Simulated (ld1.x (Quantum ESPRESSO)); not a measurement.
# Ytterbium: generating and testing a PAW potential, part 2 of 2

Do these settings give a usable potential? It is generated, then checked for transferability, scattering, ghosts and hardness.

ld1.x (Quantum ESPRESSO) 7.5; PBEsol, scalar-relativistic. Step numbers count through all parts.

## (3) Configuration tests

Yb.test.in

```
 &input
   title='Yb', zed=70., rel=1, dft='PBESOL', iswitch=2,
   config='[Xe] 4f14 5d0 6s2 6p0'
 /
 &test
   file_pseudo='Yb.UPF', nconf=8,
   configts(1)='4f14 5s2 5p6 5d0 6s2 6p0',
   configts(2)='4f14 5s2 5p6 5d0 6s1 6p0',
   configts(3)='4f14 5s2 5p6 5d0 6s0 6p0',
   configts(4)='4f13 5s2 5p6 5d0 6s0 6p0',
   configts(5)='4f14 5s2 5p6 5d0.5 6s1.5 6p0',
   configts(6)='4f13 5s2 5p6 5d1 6s2 6p0',
   configts(7)='4f14 5s2 5p6 5d0 6s0 6p2',
   configts(8)='4f14 5s2 5p6 5d0 6s1.5 6p0'
 /
```

Run with:

```console
$ ld1.x < Yb.test.in > Yb.test.out
```

Yb.test.out, the pseudopotential blocks, each with the warnings that came before it:

```text
     ---------------------- Testing the pseudopotential ----------------------

     Yb
     scalar relativistic calculation

     atomic number is 70.00   valence charge is 24.00
     dft =SLA  PW   PSX  PSC   lsd =0 sic =0 latt =0  beta=0.20 tr2=1.0E-14
     mesh =1269 r(mesh) =  99.63413 xmin = -7.00 dx = 0.01250

     n l     nl             e AE (Ry)        e PS (Ry)    De AE-PS (Ry)
     4 3     4F   1(14.00)       -0.22488       -0.22507        0.00019
     1 0     5S   1( 2.00)       -4.04038       -4.04057        0.00020
     2 1     5P   1( 6.00)       -2.01824       -2.01844        0.00020
     3 2     5D   1( 0.00)       -0.04986       -0.04991        0.00005
     2 0     6S   1( 2.00)       -0.28930       -0.28943        0.00013
     3 1     6P   1( 0.00)       -0.07968       -0.07971        0.00003

     eps = 8.0E-15  iter = 14

     Etot =  -28110.876065 Ry,  -14055.438033 Ha, -382467.953163 eV
     Etotps = -1002.748523 Ry,    -501.374262 Ha,  -13643.088689 eV

     Ekin =     893.025245 Ry,     446.512623 Ha,   12150.227435 eV
     Encl =   -1798.721947 Ry,    -899.360974 Ha,  -24472.858829 eV
     Ehrt =     479.749789 Ry,     239.874894 Ha,    6527.328404 eV
     Ecxc =    -576.801610 Ry,    -288.400805 Ha,   -7847.785699 eV
     (Ecc =     -74.673794 Ry,     -37.336897 Ha,   -1015.988729 eV)

     ---------------------- End of pseudopotential test ----------------------

     ---------------------- Testing the pseudopotential ----------------------

     Yb
     scalar relativistic calculation

     atomic number is 70.00   valence charge is 24.00
     dft =SLA  PW   PSX  PSC   lsd =0 sic =0 latt =0  beta=0.20 tr2=1.0E-14
     mesh =1269 r(mesh) =  99.63413 xmin = -7.00 dx = 0.01250

     n l     nl             e AE (Ry)        e PS (Ry)    De AE-PS (Ry)
     4 3     4F   1(14.00)       -0.72019       -0.72485        0.00466
     1 0     5S   1( 2.00)       -4.54179       -4.54291        0.00112
     2 1     5P   1( 6.00)       -2.51872       -2.51772       -0.00101
     3 2     5D   1( 0.00)       -0.47562       -0.47813        0.00251
     2 0     6S   1( 1.00)       -0.68059       -0.67643       -0.00416
     3 1     6P   1( 0.00)       -0.40311       -0.40440        0.00129

     eps = 2.8E-15  iter = 21

     Etot =  -28110.395071 Ry,  -14055.197535 Ha, -382461.408896 eV
     Etotps = -1002.269063 Ry,    -501.134532 Ha,  -13636.565302 eV
     dEtot_ae =       0.480995 Ry
     dEtot_ps =       0.479460 Ry,   Delta E=       0.001535 Ry

     Ekin =     893.518498 Ry,     446.759249 Ha,   12156.938481 eV
     Encl =   -1787.348081 Ry,    -893.674040 Ha,  -24318.109488 eV
     Ehrt =     468.075820 Ry,     234.037910 Ha,    6368.495964 eV
     Ecxc =    -576.515300 Ry,    -288.257650 Ha,   -7843.890259 eV
     (Ecc =     -74.673794 Ry,     -37.336897 Ha,   -1015.988729 eV)

     ---------------------- End of pseudopotential test ----------------------

     ---------------------- Testing the pseudopotential ----------------------

     Yb
     scalar relativistic calculation

     atomic number is 70.00   valence charge is 24.00
     dft =SLA  PW   PSX  PSC   lsd =0 sic =0 latt =0  beta=0.20 tr2=1.0E-14
     mesh =1269 r(mesh) =  99.63413 xmin = -7.00 dx = 0.01250

     n l     nl             e AE (Ry)        e PS (Ry)    De AE-PS (Ry)
     4 3     4F   1(14.00)       -1.29810       -1.29608       -0.00202
     1 0     5S   1( 2.00)       -5.12795       -5.12363       -0.00432
     2 1     5P   1( 6.00)       -3.10080       -3.09161       -0.00919  !
     3 2     5D   1( 0.00)       -0.97780       -0.97688       -0.00092
     2 0     6S   1( 0.00)       -1.10689       -1.09632       -0.01057  !
     3 1     6P   1( 0.00)       -0.75592       -0.75466       -0.00126

     eps = 5.0E-15  iter = 13

     Etot =  -28109.503842 Ry,  -14054.751921 Ha, -382449.283110 eV
     Etotps = -1001.384878 Ry,    -500.692439 Ha,  -13624.535342 eV
     dEtot_ae =       1.372224 Ry
     dEtot_ps =       1.363646 Ry,   Delta E=       0.008578 Ry

     Ekin =     893.434757 Ry,     446.717379 Ha,   12155.799135 eV
     Encl =   -1773.751487 Ry,    -886.875743 Ha,  -24133.118403 eV
     Ehrt =     455.172550 Ry,     227.586275 Ha,    6192.938031 eV
     Ecxc =    -576.240698 Ry,    -288.120349 Ha,   -7840.154104 eV
     (Ecc =     -74.673794 Ry,     -37.336897 Ha,   -1015.988729 eV)

     ---------------------- End of pseudopotential test ----------------------

     Warning: n=4, l=3 expected 0 nodes, found 1
     ---------------------- Testing the pseudopotential ----------------------

     Yb
     scalar relativistic calculation

     atomic number is 70.00   valence charge is 24.00
     dft =SLA  PW   PSX  PSC   lsd =0 sic =0 latt =0  beta=0.20 tr2=1.0E-14
     mesh =1269 r(mesh) =  99.63413 xmin = -7.00 dx = 0.01250

     n l     nl             e AE (Ry)        e PS (Ry)    De AE-PS (Ry)
     4 3     4F   1(13.00)       -2.64933       -2.64830       -0.00104
     1 0     5S   1( 2.00)       -6.30877       -6.29669       -0.01208  !
     2 1     5P   1( 6.00)       -4.20068       -4.18439       -0.01629  !
     3 2     5D   1( 0.00)       -1.83833       -1.82977       -0.00856  !
     2 0     6S   1( 0.00)       -1.76671       -1.74109       -0.02562  !
     3 1     6P   1( 0.00)       -1.31074       -1.30450       -0.00624  !

     eps = 3.7E-15  iter = 22

     Etot =  -28107.546796 Ry,  -14053.773398 Ha, -382422.656151 eV
     Etotps =  -999.432527 Ry,    -499.716264 Ha,  -13597.972261 eV
     dEtot_ae =       3.329269 Ry
     dEtot_ps =       3.315996 Ry,   Delta E=       0.013273 Ry

     Ekin =     889.174326 Ry,     444.587163 Ha,   12097.833016 eV
     Encl =   -1741.612216 Ry,    -870.806108 Ha,  -23695.841348 eV
     Ehrt =     427.686979 Ry,     213.843489 Ha,    5818.977786 eV
     Ecxc =    -574.681616 Ry,    -287.340808 Ha,   -7818.941715 eV
     (Ecc =     -74.673794 Ry,     -37.336897 Ha,   -1015.988729 eV)

     ---------------------- End of pseudopotential test ----------------------

     ---------------------- Testing the pseudopotential ----------------------

     Yb
     scalar relativistic calculation

     atomic number is 70.00   valence charge is 24.00
     dft =SLA  PW   PSX  PSC   lsd =0 sic =0 latt =0  beta=0.20 tr2=1.0E-14
     mesh =1269 r(mesh) =  99.63413 xmin = -7.00 dx = 0.01250

     n l     nl             e AE (Ry)        e PS (Ry)    De AE-PS (Ry)
     4 3     4F   1(14.00)       -0.21163       -0.21751        0.00588  !
     1 0     5S   1( 2.00)       -4.02445       -4.02515        0.00069
     2 1     5P   1( 6.00)       -2.00431       -2.00318       -0.00112
     3 2     5D   1( 0.50)       -0.04864       -0.05046        0.00183
     2 0     6S   1( 1.50)       -0.28906       -0.28678       -0.00228
     3 1     6P   1( 0.00)       -0.08438       -0.08532        0.00094

     eps = 9.2E-15  iter = 19

     Etot =  -28110.756147 Ry,  -14055.378074 Ha, -382466.321595 eV
     Etotps = -1002.629948 Ry,    -501.314974 Ha,  -13641.475392 eV
     dEtot_ae =       0.119918 Ry
     dEtot_ps =       0.118575 Ry,   Delta E=       0.001343 Ry

     Ekin =     893.348729 Ry,     446.674365 Ha,   12154.628664 eV
     Encl =   -1799.159828 Ry,    -899.579914 Ha,  -24478.816492 eV
     Ehrt =     479.993398 Ry,     239.996699 Ha,    6530.642874 eV
     Ecxc =    -576.812248 Ry,    -288.406124 Ha,   -7847.930437 eV
     (Ecc =     -74.673794 Ry,     -37.336897 Ha,   -1015.988729 eV)

     ---------------------- End of pseudopotential test ----------------------
```

3 tests gave no usable energy difference (4f13 5s2 5p6 5d1 6s2 6p0; 4f14 5s2 5p6 5d0 6s0 6p2; 4f14 5s2 5p6 5d0 6s1.5 6p0); the test run stopped with "negative rho".

Excitation and ionisation energies from 4f14 5s2 5p6 5d0 6s2 6p0, with the error of the potential. A star marks tests that logged a warning.

| valence configuration | charge | ΔE all-electron (eV) | error AE − PS (meV) |
| --- | --- | --- | --- |
| 4f14 5s2 5p6 5d0 6s1 6p0 | +1 | 6.544 | +21 |
| 4f14 5s2 5p6 5d0 6s0 6p0 | +2 | 18.670 | +117 |
| 4f13 5s2 5p6 5d0 6s0 6p0 * | +3 | 45.297 | +181 |
| 4f14 5s2 5p6 5d0.5 6s1.5 6p0 | 0 | 1.632 | +18 |

## (4) Scattering by logarithmic derivatives

Taken from the files of the generation run. The phase is arctan(r·u′/u) with u = r·R, unwrapped, with energies in Ry. A pole is an energy at which the radial function vanishes at the test radius. The pseudo phase is shifted by a multiple of π to meet the all-electron one at the reference energy. Levels narrower than the energy grid can be missing from the poles. Left out: p, where the overlap operator is not positive , so their phases aren't trusted. The last column is the largest difference on the grid between −1 and +1 Ry.

| channel | radius (bohr) | reference (Ry) | poles AE | poles PS | window around the reference with phases within 0.05 rad (Ry) | largest difference near zero (rad) |
| --- | --- | --- | --- | --- | --- | --- |
| s | 3.65 | -0.29 | -4.03, 0.68 | -4.03, 0.68, 4.59 | below 2.2 | 0.001 |
| d | 3.65 | -0.05 | 0.32, 3.32 | 0.32, 3.30 | below 4.3 | 0.001 |
| f | 3.65 | -0.22 | -0.22, 2.35 | -0.22, 2.35 | the whole range | 0.000 |

Phases (rad) along the scan:

| E (Ry) | s AE | s PS | f AE | f PS |
| --- | --- | --- | --- | --- |
| -6.00 | 1.453 | 1.453 | 1.463 | 1.463 |
| -5.48 | 1.447 | 1.447 | 1.459 | 1.459 |
| -4.96 | 1.440 | 1.440 | 1.454 | 1.454 |
| -4.44 | 1.431 | 1.431 | 1.448 | 1.448 |
| -3.92 | -1.716 | -1.716 | 1.440 | 1.440 |
| -3.40 | -1.733 | -1.733 | 1.432 | 1.432 |
| -2.88 | -1.750 | -1.750 | 1.422 | 1.422 |
| -2.36 | -1.776 | -1.776 | 1.409 | 1.409 |
| -1.84 | -1.815 | -1.815 | 1.393 | 1.393 |
| -1.32 | -1.889 | -1.889 | 1.370 | 1.370 |
| -0.80 | -2.099 | -2.099 | 1.335 | 1.335 |
| -0.28 | -3.554 | -3.556 | 1.231 | 1.231 |
| 0.24 | -4.552 | -4.553 | -1.959 | -1.959 |
| 0.76 | -4.730 | -4.731 | -2.335 | -2.335 |
| 1.28 | -4.833 | -4.835 | -3.972 | -3.972 |
| 1.80 | -4.960 | -4.970 | -4.548 | -4.548 |
| 2.32 | -5.317 | -5.406 | -4.707 | -4.707 |
| 2.84 | -7.024 | -7.224 | -4.815 | -4.815 |
| 3.36 | -7.595 | -7.651 | -4.981 | -4.981 |
| 3.88 | -7.731 | -7.769 | -5.955 | -5.946 |
| 4.40 | -7.796 | -7.834 | -7.532 | -7.529 |
| 4.92 | -7.837 | -7.888 | -7.729 | -7.728 |

## (5) Cutoff and ghost test in a Bessel basis

A separate test, outside the generator: the pseudo-atom's Hamiltonian at the reference potential is diagonalised in spherical Bessel functions j_l(qr) that vanish at 20 bohr, with q² up to the cutoff.

No cutoffs are read. The overlap operator is not positive in p (lowest eigenvalue -0.080), so the test is not defined there. The ghost test is not conclusive.

## (6) Summary of results

This closing draws on all 2 parts.

```
                                                quantity                                                                                   value
                                                 cutoffs                                                                          not determined
                                            bound ghosts                                                                          not determined
                            largest test error (AE − PS)  +181 meV, for 4f13 5s2 5p6 5d0 6s0 6p0 (this test logged a warning) (3 tests unsolved)
largest phase difference near zero energy, channels read                                                                               0.001 rad
         lowest eigenvalue of the overlap (Bessel basis)                                                                              -0.080 (p)
               density cutoff estimated by the generator                                                                                 1320 Ry
```

In words: The overlap operator is not positive definite in p, so a plane-wave run would break down once the basis is large enough. By total energies transferability is poor: the largest error is 181 meV on 45.3 eV, for 4f13 5s2 5p6 5d0 6s0 6p0. That test lies far up in energy; among those under 40 eV, nearer to bonding, the largest error is 117 meV. The test run broke off, so later configurations gave nothing; the verdict rests on few tests. No cutoffs are read. Ghosts could not be judged. Near zero energy the phases of the channels with partial waves that could be evaluated agree within 0.001 rad.

Timing: the run behind this took 2.5 s (wall time) on one thread of Arm Neoverse V2. The machine was shared with other jobs.
